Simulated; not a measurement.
**CH3AgO (SMILES C[O][Ag]): energies and forces away from the minimum**

An exercise on one series of results from a longer session: the logs are not shown, and one member is left open.

Program: an electronic-structure code, Gaussian basis. Level of theory: single points with forces in def2-TZVPP. These are calculated values, not measurements.

Levels: PBE-D4, r2SCAN-D4, PBE0-D4, wB97M-V, Hartree-Fock, MP2, CCSD, CCSD(T). Each coordinate is moved by a Gaussian draw of the width named (0.7 of it for atoms other than hydrogen): 0.06, 0.02, 0.06, 0.09 Å.

Correlated methods freeze the cores. Filled d shells of the heavier atoms are correlated. Core potentials replace the inner electrons past krypton, and spin-orbit coupling is left out.

2 further runs of the same task are left out: 2 set aside as unsound or not needed.

## The system as given

SMILES `C[O][Ag]`, 6 atoms, charge 0, spin multiplicity 1.

Atoms are counted from 1 here; the program's logs count them from 0.

Bond lengths: C1–O2 1.334 Å, C1–H4 1.047 Å, C1–H5 1.165 Å, C1–H6 1.147 Å, O2–Ag3 2.027 Å. Angles: O2–C1–H4 111.3°, O2–C1–H5 110.1°, O2–C1–H6 112.0°, H4–C1–H5 108.7°, H4–C1–H6 109.7°, H5–C1–H6 104.8°, C1–O2–Ag3 121.4°.

Geometry (Å):

```mol
CH3AgO
  3D, bonds by distance, orders not assigned

  6  5  0  0  0  0  0  0  0  0999 V2000
   -0.4035    0.1773   -0.2152 C   0  0
    0.8670   -0.1951   -0.3747 O   0  0
    1.9112   -1.0622    1.1307 Ag  0  0
   -1.0106   -0.6379    0.0379 H   0  0
   -0.8085    0.6524   -1.1991 H   0  0
   -0.5136    1.0014    0.5743 H   0  0
  1  2  8  0
  1  4  8  0
  1  5  8  0
  1  6  8  0
  2  3  8  0
M  END
```

Set-up of the first run:

Input file pre/in.yaml:

```yaml
crystal:
  periodic: [false, false, false]
  atoms:
    - {symbol: C, position_ang: [-0.403500, 0.177300, -0.215200]}
    - {symbol: O, position_ang: [0.867000, -0.195100, -0.374700]}
    - {symbol: Ag, position_ang: [1.911200, -1.062200, 1.130700]}
    - {symbol: H, position_ang: [-1.010600, -0.637900, 0.037900]}
    - {symbol: H, position_ang: [-0.808500, 0.652400, -1.199100]}
    - {symbol: H, position_ang: [-0.513600, 1.001400, 0.574300]}
basis:
  gaussian: {orbitals: def2-SVP}
hamiltonian: {xc: pbe, dispersion: d4}
relax: {f_tol: 0.03, max_steps: 250}
```

No record of the launch command was kept for these runs.

Among the steps run: A first relaxation in a small basis; Relaxation at PBE0-D4; Reference energies at the minimum; Structure 1, width 0.06 Å; Structure 2, width 0.02 Å; Structure 3, width 0.06 Å; Structure 4, width 0.09 Å.

One of the session's tables, all rows but one given; the rest of the session is left out.

```
   method  RMS force component (eV/Å)  angle to CCSD(T) forces (°)  dipole (D)
   PBE-D4                       2.530                          3.8        3.39
r2SCAN-D4                           ?                            ?           ?
  PBE0-D4                       2.672                          4.4        4.45
  wB97M-V                       2.651                          2.0        5.12
  CCSD(T)                       2.629                    reference        4.75
```

**Question.** Estimate the row for r2SCAN-D4.

**Answer.** RMS force component (eV/Å): 2.602; angle to CCSD(T) forces (°): 2.9; dipole (D): 3.86. In the column «RMS force component (eV/Å)» it lies between PBE-D4 (2.530) and CCSD(T) (2.629).

Limits of these values: The T1 diagnostic is large here, over the usual mark for main-group molecules (transition-metal compounds often pass it harmlessly), so CCSD(T) itself may be off.

Time and hardware: 38 timed runs behind this (inputs of 6 atoms) took 1.4 s to 5.9 min of wall time each (median 2.9 s), on 4 threads (processor not recorded). Of these: PBE-D4/def2-TZVPP (7 runs), 1.4 to 2.6 s each; PBE0-D4/def2-TZVPP (7 runs), 1.9 to 2.9 s each; r2SCAN-D4/def2-TZVPP (7 runs), 2.4 to 3.4 s each; wB97M-V/def2-TZVPP (7 runs), 5.5 to 7 s each; PBE0-D4/def2-TZVP relaxation, 12 s; CCSD(T)/def2-TZVPP (7 runs), 48 s to 5.9 min each. This isn't a like-for-like benchmark. The program was a development build.
